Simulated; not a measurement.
# Co3Ru: from a guess to a relaxed structure, part 2 of 2

The task: take a trial cell of Co3Ru to zero force and stress.

DFT PBE, scalar-relativistic, plane waves, PAW. The steps go on from the part before.

**4. Full relaxation**

The end of the coarse run is made exact in the group found at a tolerance of 0.06 Å and reduced to its primitive cell.

input.yaml

```yaml
crystal:
  lattice:
    - [2.5812037005, 0.0, 0.0]
    - [0.0, 2.5812037005, 0.0]
    - [0.0, 0.0, 6.9852210248]
  atoms:
    - { symbol: Co, position: [0.0, 0.0, 0.0], spin: 1.6 }
    - { symbol: Co, position: [0.5, 0.5, 0.7609164172], spin: 1.6 }
    - { symbol: Co, position: [0.5, 0.5, 0.2390835828], spin: 1.6 }
    - { symbol: Ru, position: [0.0, 0.0, 0.5] }
basis:
  ecutwfc: 420
kpoints:
  mp_grid: { grid: [18, 18, 8] }
hamiltonian:
  xc: pbe
scf:
  occupations: { method: gaussian, width: 0.1 }
output:
  forces: true
  stress: true
  eigenvalues: true
  populations: true
  write_density: true
  write_potential: true
  elf: true
  volumetric_format: npy
magnetization:
  spin_polarized: true
relax:
  adjacent_minimum: "off"
  f_tol: 0.01
  max_steps: 80
  cell: { stress_tol: 0.05 }
```

Run with:

```bash
dft run input.yaml --threads 1 --pin off --max-ram 2560MiB --backend cpu --events-out ev --progress --plain --runs-dir out
```

Output:

```text
Warning: RAYON_NUM_THREADS=1 ignored (pool sized by the plan → 1); use --threads N
Engine: dft, aarch64-unknown-linux-gnu
Pseudopotentials: kind: paw
Pseudopotential: Co, paw, valence charge 17, recommended cutoff 420 eV (normal), Co.paw
Pseudopotential: Ru, paw, valence charge 16, recommended cutoff 420 eV (normal), Ru.paw
Functional definition: PBE
  parameter kappa = 0.804
  parameter beta = 0.06672455060314922
  exchange = pbe_x(kappa = kappa, mu = beta*pi^2/3)
  correlation = pbe_c(beta = beta)
Crystal: 4 atoms, lattice volume = 46.540 Å³
Basis set: ecut = 420 eV, 915 PW (Γ), exchange–correlation on 36×36×96 points (8 copies of the dense FFT grid, shifted against one another)
Bands: 44, of which v1, the nominal top of the filled ones, is band 34 counted from 1 (33 counted from 0)
Symmetry: 16 space group operations
Space group: P4/mmm (ITA 123), of the structure as read, at distance tolerance 3.6e-5 Å
Magnetic group: BNS 123.339 (UNI 999), of the structure as read, at distance tolerance 3.6e-5 Å
k-points: 275 of 2592
Non-local potential: Co, projectors of the file, l = 0: 3, l = 1: 2, l = 2: 3, l = 3: 1
Non-local potential: Ru, projectors of the file, l = 0: 3, l = 1: 2, l = 2: 2, l = 3: 1
PAW form: soft (Blöchl's): semilocal exchange-correlation on the pseudo side does not see the compensation charge
PAW one-centre angular grid: Co, 590 points (default); XC on 64 Gauss nodes
PAW one-centre angular grid: Ru, 590 points (default); XC on 64 Gauss nodes
Initial density: superposition of atomic densities (chi_scale 0.1, normalization cell)
Starting moments: Σ|m| = 4.8 μB on 3 of 4 sites
Initial wavefunctions: pseudopotential atomic-orbital guess
Functional: x = pbe(κ = 0.804, μ = 0.2195149727645171), c = pbe(β = 0.06672455060314922)
SCF iter   1: F=—  HF=-21255.751162 eV  |F-HF|=—  |Δ(HF+E_count)|=         —  Δρ=7.14e-2 (↑6.20e-2 ↓7.14e-2)  dr2=1.30e1  dr2_m=1.58e-1  M=4.204 μB ∫|m|=4.652 μB  β_m=0.30  ethr=3.10e-3  ⟨swp⟩=5.9  Hψ=78638  notcnv=0  defer=169
Mixer restart at iter 1: flushing history
preconditioner: auto → Kerker (q_TF=auto, 2.899 Å⁻¹)  [metal: Δε(μ)=0.001 eV  Ē_g=7.767 eV  σ=0.100 eV  W_gap=0.01  n_scr=18 (ndim 8)  ℏωp=32.2 eV  f_vac=0.000  D(μ)=4.69/eV (n_scr^D=56)]
spin=Collinear: Kerker preconditioning applied to the charge; magnetization (m = ρ↑ − ρ↓) channel mixes plain (no charge-response kernel on spin).
SCF iter   2: F=—  HF=-21255.122811 eV  |F-HF|=—  |Δ(HF+E_count)|=   6.28e-1  Δρ=3.81e-2 (↑3.74e-2 ↓3.81e-2)  dr2=5.16e0  dr2_m=1.18e-1  M=4.185 μB ∫|m|=4.716 μB  β_m=0.48  ethr=3.10e-3  ⟨swp⟩=2.3  Hψ=38558  notcnv=0  defer=1896
SCF iter   3: F=—  HF=-21256.499044 eV  |F-HF|=—  |Δ(HF+E_count)|=    1.38e0  Δρ=1.65e-2 (↑1.15e-2 ↓1.65e-2)  dr2=1.17e-1  dr2_m=3.40e-2  M=4.260 μB ∫|m|=4.798 μB  β_m=0.47  ethr=3.10e-3  ⟨swp⟩=2.3  Hψ=39491  notcnv=0  defer=1899
SCF iter   4: F=—  HF=-21256.525747 eV  |F-HF|=—  |Δ(HF+E_count)|=         —  Δρ=1.85e-2 (↑1.46e-2 ↓1.85e-2)  dr2=4.27e-1  dr2_m=7.06e-2  M=4.064 μB ∫|m|=4.679 μB  β_m=0.47  ethr=1.75e-4  ⟨swp⟩=2.1  Hψ=49134  notcnv=0  defer=1919
Mixer restart at iter 4: flushing history
SCF iter   5: F=—  HF=-21256.640116 eV  |F-HF|=—  |Δ(HF+E_count)|=   1.14e-1  Δρ=9.50e-3 (↑8.41e-3 ↓9.50e-3)  dr2=4.14e-2  dr2_m=2.64e-2  M=4.107 μB ∫|m|=4.711 μB  β_m=0.60  ethr=1.75e-4  ⟨swp⟩=2.0  Hψ=35919  notcnv=0  defer=1916
SCF iter   6: F=—  HF=-21256.653412 eV  |F-HF|=—  |Δ(HF+E_count)|=   1.33e-2  Δρ=1.12e-2 (↑6.28e-3 ↓1.12e-2)  dr2=1.77e-1  dr2_m=1.26e-2  M=4.016 μB ∫|m|=4.649 μB  β_m=0.56  ethr=6.17e-5  ⟨swp⟩=2.0  Hψ=42684  notcnv=0  defer=1939
SCF iter   7: F=—  HF=-21256.645685 eV  |F-HF|=—  |Δ(HF+E_count)|=   7.73e-3  Δρ=2.28e-3 (↑2.20e-3 ↓2.28e-3)  dr2=5.62e-3  dr2_m=1.83e-4  M=4.068 μB ∫|m|=4.683 μB  β_m=0.75  ethr=6.17e-5  ⟨swp⟩=2.0  Hψ=37450  notcnv=0  defer=1946
SCF iter   8: F=—  HF=-21256.651545 eV  |F-HF|=—  |Δ(HF+E_count)|=   5.86e-3  Δρ=2.99e-3 (↑1.48e-3 ↓2.99e-3)  dr2=7.62e-3  dr2_m=4.87e-4  M=4.095 μB ∫|m|=4.698 μB  β_m=0.87  ethr=8.39e-6  ⟨swp⟩=2.4  Hψ=37068  notcnv=0  defer=1935
SCF iter   9: F=—  HF=-21256.652029 eV  |F-HF|=—  |Δ(HF+E_count)|=   4.85e-4  Δρ=8.66e-4 (↑8.66e-4 ↓5.70e-4)  dr2=6.40e-4  dr2_m=1.89e-5  M=4.094 μB ∫|m|=4.696 μB  β_m=0.70  ethr=8.39e-6  ⟨swp⟩=2.0  Hψ=31553  notcnv=0  defer=1934
SCF iter  10: F=—  HF=-21256.651971 eV  |F-HF|=—  |Δ(HF+E_count)|=   5.82e-5  Δρ=3.60e-4 (↑3.60e-4 ↓2.82e-4)  dr2=1.57e-4  dr2_m=1.30e-5  M=4.096 μB ∫|m|=4.697 μB  β_m=0.85  ethr=9.55e-7  ⟨swp⟩=2.1  Hψ=30625  notcnv=0  defer=1934
SCF iter  11: F=—  HF=-21256.651967 eV  |F-HF|=—  |Δ(HF+E_count)|=   4.08e-6  Δρ=3.42e-4 (↑1.97e-4 ↓3.42e-4)  dr2=7.32e-5  dr2_m=4.65e-6  M=4.101 μB ∫|m|=4.699 μB  β_m=0.73  ethr=2.35e-7  ⟨swp⟩=2.0  Hψ=41865  notcnv=0  defer=1934
SCF iter  12: F=—  HF=-21256.651948 eV  |F-HF|=—  |Δ(HF+E_count)|=   1.91e-5  Δρ=1.08e-4 (↑1.08e-4 ↓7.43e-5)  dr2=4.44e-6  dr2_m=2.24e-6  M=4.104 μB ∫|m|=4.700 μB  β_m=0.74  ethr=1.09e-7  ⟨swp⟩=2.0  Hψ=32560  notcnv=0  defer=1934
SCF iter  13: F=—  HF=-21256.651948 eV  |F-HF|=—  |Δ(HF+E_count)|=   1.06e-7  Δρ=7.23e-5 (↑5.46e-5 ↓7.23e-5)  dr2=8.70e-6  dr2_m=2.92e-7  M=4.105 μB ∫|m|=4.701 μB  β_m=0.74  ethr=6.63e-9  ⟨swp⟩=2.1  Hψ=33048  notcnv=0  defer=1934
SCF iter  14: F=—  HF=-21256.651948 eV  |F-HF|=—  |Δ(HF+E_count)|=   1.63e-7  Δρ=2.68e-5 (↑1.04e-5 ↓2.68e-5)  dr2=5.72e-7  dr2_m=6.16e-8  M=4.105 μB ∫|m|=4.700 μB  β_m=0.87  ethr=6.63e-9  ⟨swp⟩=2.0  Hψ=29534  notcnv=0  defer=1934
SCF iter  15: F=—  HF=-21256.651948 eV  |F-HF|=—  |Δ(HF+E_count)|=   2.89e-8  Δρ=1.90e-5 (↑6.16e-6 ↓1.90e-5)  dr2=1.54e-7  dr2_m=3.44e-8  M=4.105 μB ∫|m|=4.700 μB  β_m=0.93  ethr=8.53e-10  ⟨swp⟩=2.0  Hψ=28865  notcnv=0  defer=1934
SCF iter  16: F=—  HF=-21256.651948 eV  |F-HF|=—  |Δ(HF+E_count)|=   3.22e-8  Δρ=1.17e-5 (↑5.81e-6 ↓1.17e-5)  dr2=9.93e-8  dr2_m=1.18e-8  M=4.105 μB ∫|m|=4.700 μB  β_m=0.97  ethr=2.30e-10  ⟨swp⟩=2.0  Hψ=29137  notcnv=0  defer=1934
SCF iter  17: F=—  HF=-21256.651948 eV  |F-HF|=—  |Δ(HF+E_count)|=   5.78e-9  Δρ=4.81e-6 (↑6.58e-7 ↓4.81e-6)  dr2=9.52e-9  dr2_m=2.09e-9  M=4.105 μB ∫|m|=4.700 μB  β_m=0.98  ethr=1.48e-10  ⟨swp⟩=1.9  Hψ=28177  notcnv=0  defer=1934
SCF iter  18: F=-21256.651948 eV  HF=-21256.651948 eV  |F-HF|=5.05e-9  |Δ(HF+E_count)|=  5.28e-10  Δρ=3.04e-6 (↑8.54e-7 ↓3.04e-6)  dr2=5.93e-9  dr2_m=5.43e-10  M=4.105 μB ∫|m|=4.700 μB  ethr=1.42e-11  ⟨swp⟩=11.2  Hψ=141998  notcnv=0
SCF 1 converged in 18 iterations: F = -21256.651948 eV  dr2 = 5.93e-9
relax step   1: F+E_penalty+E_count = -21256.65194794 eV  Δ(F+E_penalty+E_count) = +0.000e0 eV  max|allowed force component| = 7.960e-2 eV/Å  Δτ_max = 0.0000 Å  P = -0.510 GPa  Ω = 46.540 Å³  (18 SCF iters, dr2 threshold 1.00e-7 eV, accepted)
[... 20 lines left out ...]
relax step   2: F+E_penalty+E_count = -21256.65307796 eV  Δ(F+E_penalty+E_count) = -1.130e-3 eV  max|allowed force component| = 3.654e-2 eV/Å  Δτ_max = 0.0035 Å  P = -0.176 GPa  Ω = 46.477 Å³  energy of the carried Pulay correction = +5.757e-5 eV  (11 SCF iters, dr2 threshold 4.00e-7 eV, accepted)
[... 15 lines left out ...]
relax step   3: F+E_penalty+E_count = -21256.65334300 eV  Δ(F+E_penalty+E_count) = -2.650e-4 eV  max|allowed force component| = 1.862e-3 eV/Å  Δτ_max = 0.0031 Å  P = -0.027 GPa  Ω = 46.453 Å³  energy of the carried Pulay correction = +7.949e-5 eV  (10 SCF iters, dr2 threshold 2.60e-7 eV, accepted)
[... 19 lines left out ...]
relax step   4: F+E_penalty+E_count = -21256.65326657 eV  Δ(F+E_penalty+E_count) = +7.643e-5 eV  max|allowed force component| = 1.810e-3 eV/Å  Δτ_max = 0.0000 Å  P = -0.028 GPa  Ω = 46.453 Å³  stress off target by 2.82e-2 GPa  SCF on the basis re-selected at this cell (its energy is not comparable with the rows above)  (15 SCF iters)
basis re-selected at this cell: Δ(F+E_penalty+E_count) = +7.643e-5 eV, ΔP = -0.001 GPa vs the last step (what re-selecting the basis moved, of the pressure what is left beyond the Pulay correction that the steps carried, after the strain that the cell walked since its last selection, with what the two solves' SCF thresholds leave and, on support functions, any second-order correction that the steps lacked; it is no measure of the basis error at this ecutwfc). This SCF's stress stands 2.82e-2 GPa from its target on what of the cell is left free (relax.cell.stress_tol is 5.00e-2 GPa) and its largest allowed force component is 1.81e-3 eV/Å (relax.f_tol is 1.00e-2 eV/Å): within both
SCF converged after 15 iterations
Magnetization: 4.1296 μB (35.5648 up, 31.4352 down)
Absolute magnetization: 4.7277 μB (∫|ρ↑−ρ↓|, with the PAW one-centre terms)
Spin contamination: 0.1889 ħ² per cell (⟨S²⟩ above its minimum at these occupations)
Per-site moments (μB) at R_I (Å): [(1.7550930115653804, 1.0188498070622185), (1.3218894128420249, 1.0188498070622185), (1.3218894128420247, 1.0188498070622192), (-0.07654907122653667, 1.0617492447084291)]
Free energy (F): -21256.653267 eV
Harris-Foulkes:  -21256.653267 eV  (|F-HF|=1.09e-11)
Internal energy: -21256.623702 eV  (E = F + TS)
E sigma→0 (E₀):  -21256.638484 eV
Entropy (-TS):   -0.029565 eV (-7.391 meV/atom)
Fermi energy:    19.986911 eV
--- Per-component energies (eV) ---
  E_band       = -777.491743
  E_kinetic    = 1874.970271
  E_local      = -9985.180791  (includes V_loc(G=0)·N_el)
  E_nonlocal   = 1705.357880
  E_hartree    = 4084.213678
  E_xc         = -667.477514
  E_vxc        = -854.674229  (∫ρ·V_xc dr)
  E_paw        = -8005.601836  (= ΣΔE_a)
  E_vpaw       = -1686.392465  (= ΣTr[D̂ρ^β])
  E_aug_tail   = 0.000075  (compensation charges beyond the density's cutoff)
  E_ewald      = -10262.905466
  E_smearing   = -0.029565  (= −TS)
  E_closure    = 0.000000  (closes the sum)
  Σ components = -21256.653267   (vs F -21256.653267, Δ=0.00e0)
--- Forces (eV/Å), atoms counted from 1 ---
  atom   1  Co     0.00000000    -0.00000000     0.00000000
  atom   2  Co     0.00000000     0.00000000    -0.00181020
  atom   3  Co     0.00000000     0.00000000     0.00181020
  atom   4  Ru     0.00000000    -0.00000000     0.00000000
  max |Σ_I F_I| component: 2.21e-29 eV/Å
--- Stress (GPa, compression-positive) ---
       -0.028156       0.000000       0.000000
        0.000000      -0.028156       0.000000
        0.000000       0.000000      -0.027457
  P = ⅓ Tr σ = -0.0279 GPa (-0.279 kbar)
--- Band table (eV; the first three rows and the last of 550) ---
  k-point 0 ↑: bands = ["-76.2133", "-75.8322", "-75.8303", "-53.0437", "-39.5347", "-39.3879", "-39.3879", "-39.1358", "-39.1083", "-39.0129", "-39.0129", "-39.0063", "-39.0063", "-23.0114", "-22.6020", "-22.6020", "11.2235", "13.8215", "14.2226", "14.5964", "14.6418", "15.9306", "16.5614", "17.3203", "17.3203", "17.5666", "18.0402", "18.1855", "18.2992", "18.3424", "18.3424", "18.5493", "18.5493", "18.7896", "18.9343", "19.1192", "20.6063", "20.6063", "21.2544", "23.3381", "31.3798", "33.5305", "33.5305", "37.2429"]
[... 3 lines left out ...]
--- Relaxed structure (3 steps of the walk, 3 accepted, 1 SCFs on fresh bases) ---
  F+E_penalty+E_count = -21256.65326657 eV   max|allowed force component| = 1.810e-3 eV/Å   (the final SCF, on the basis selected at the relaxed cell)
  cell:  # Å, volume = 46.4527 Å³
    - [2.573937562929525, 0.0, 0.0]
    - [0.0, 2.573937562929525, 0.0]
    - [0.0, 0.0, 7.0115713791308165]
  atoms:
    - { symbol: Co, position: [-3.5066223171686545e-36, 5.100541552245315e-37, 1.5521372461031714e-20] }
    - { symbol: Co, position: [0.5000000000000001, 0.5000000000000001, 0.761859828788603] }
    - { symbol: Co, position: [0.5000000000000001, 0.5000000000000001, 0.23814017121139722] }
    - { symbol: Ru, position: [1.8125138730300314e-36, -3.6432439658895107e-37, 0.5] }
--- Löwdin populations: 4 sites ---
  site symbol       q [e]    m [muB]
     0     Co     16.7447     1.7591
     1     Co     16.7024     1.3025
     2     Co     16.7024     1.3025
     3     Ru     16.1072    -0.0915
  spilling = 0.011093 (of n_electrons = 67.000000)
```

Run time: 7.8 min. Hardware: 1 thread of Arm Neoverse V1, shared host; peak memory 1 GiB.

The steps of the relaxation:

```
step  E - E(step 1) (eV/cell)  largest force component (eV/Å)  pressure (GPa)  volume (Å³)
   1                   0.0000                          0.0796           -0.51        46.54
   2                  -0.0011                          0.0365           -0.18        46.48
   3                  -0.0014                          0.0019           -0.03        46.45
   4                  -0.0013                          0.0018           -0.03        46.45
```

Step 1 is the start. Step 4 repeats the geometry before it on a plane-wave basis chosen anew for that cell, so its energy need not be comparable with the rows above.

|  | before | after | change |
| --- | --- | --- | --- |
| a (Å) | 2.581 | 2.574 | -0.3 % |
| b (Å) | 2.581 | 2.574 | -0.3 % |
| c (Å) | 6.985 | 7.012 | +0.4 % |
| volume (Å³/atom) | 11.63 | 11.61 | -0.2 % |
| shortest distance (Å) | 2.474 | 2.470 | -0.2 % |
| space group (0.01 Å) | P4/mmm | P4/mmm | same |

The run keeps the 16 symmetry operations of the start, so it could not have lowered the symmetry.

Site by site:

```csv
atom,moment in the atom's sphere (μB),Löwdin electrons
Co1,1.76,16.74
Co2,1.32,16.70
Co3,1.32,16.70
Ru4,-0.08,16.11
```

The Löwdin counts miss 0.74 of the 67 electrons, which the atomic orbitals do not span, so they are no charges.

Density in a lattice plane of the grid's cell (edges 2.57 and 7.01 Å, at 0.000 of the third edge), which holds Co and Ru.

Values in e/Å³, 12 rows by 6 columns:
```
 4.02  1.69  0.42  0.28  0.42  1.69
 0.25  0.26  0.28  0.28  0.28  0.26
 0.19  0.21  0.27  0.33  0.27  0.21
 0.37  0.33  0.29  0.29  0.29  0.33
 5.08  2.76  0.64  0.36  0.64  2.76
10.09  7.58  1.60  0.50  1.60  7.58
 5.08  2.76  0.64  0.36  0.64  2.76
 0.37  0.33  0.29  0.29  0.29  0.33
 0.19  0.21  0.27  0.33  0.27  0.21
 0.25  0.26  0.28  0.28  0.28  0.26
 4.02  1.69  0.42  0.28  0.42  1.69
56.91 12.25  0.87  0.31  0.87 12.25
```
Columns run along the first of these edges and rows up along the second, over one cell in 6 and 12 even steps from the bottom left corner. Atoms in the plane (fractional): Co at (1.00, 0.00), Ru at (0.00, 0.50).

ELF in the same plane.

Ten even steps from ' ' (0.14) to '@' (0.98):
```
%%++..  ..  ..++
..    ..::..    
    ..::::::..  
......::::::....
................
......::::::....
......::::::....
++==....::....==
++**==......==**
  ==++::..::++==
++**==......==**
++==....::....==
......::::::....
......::::::....
................
......::::::....
    ..::::::..  
..    ..::..    
%%++..  ..  ..++
@@%%::  ..  ::%%
```
Columns run along the first of these edges and rows up along the second, over one cell in 8 and 20 even steps from the bottom left corner. Atoms in the plane (fractional): Co at (1.00, 0.00), Ru at (0.00, 0.50).

Both are smooth fields of the valence electrons: close to the nuclei they are not physical.

Spin density (up less down) in a lattice plane of the grid's cell (edges 2.57 and 7.01 Å, at 0.000 of the third edge), which holds Co and Ru.

Ten even steps from '0' (-0.04 e/Å³) to '9' (7.79 e/Å³):
```
31000001
00000000
00000000
00000000
00000000
00000000
00000000
00000000
00000000
00000000
00000000
00000000
00000000
00000000
00000000
00000000
00000000
00000000
31000001
93000003
```
Columns run along the first of these edges and rows up along the second, over one cell in 8 and 20 even steps from the bottom left corner. Atoms in the plane (fractional): Co at (1.00, 0.00), Ru at (0.00, 0.50).

**5. Outcome**

The summary covers parts 1 to 2. Changes of volume or cell count from the first structure of part 1.

| quantity | value |
| --- | --- |
| symmetry at the end (tolerance 0.05 Å) | space group P4/mmm (No. 123) |
| conventional cell | a = 2.574 Å, b = 2.574 Å, c = 7.012 Å, α = 90.00°, β = 90.00°, γ = 90.00° |
| volume | 11.61 Å³/atom |
| energy over the elements | +0.13 eV/atom |
| gap on the mesh | none (metal) |
| total moment | 4.13 μB/cell |

**Reading.** The space group P4/mmm (No. 123) is kept, and the volume per atom grows by 3.8 % from the first guess. With a positive formation energy it can't be a ground state. No finished test with a distortion of lower symmetry is shown, so the end may be a saddle point. Other magnetic orders were not searched.
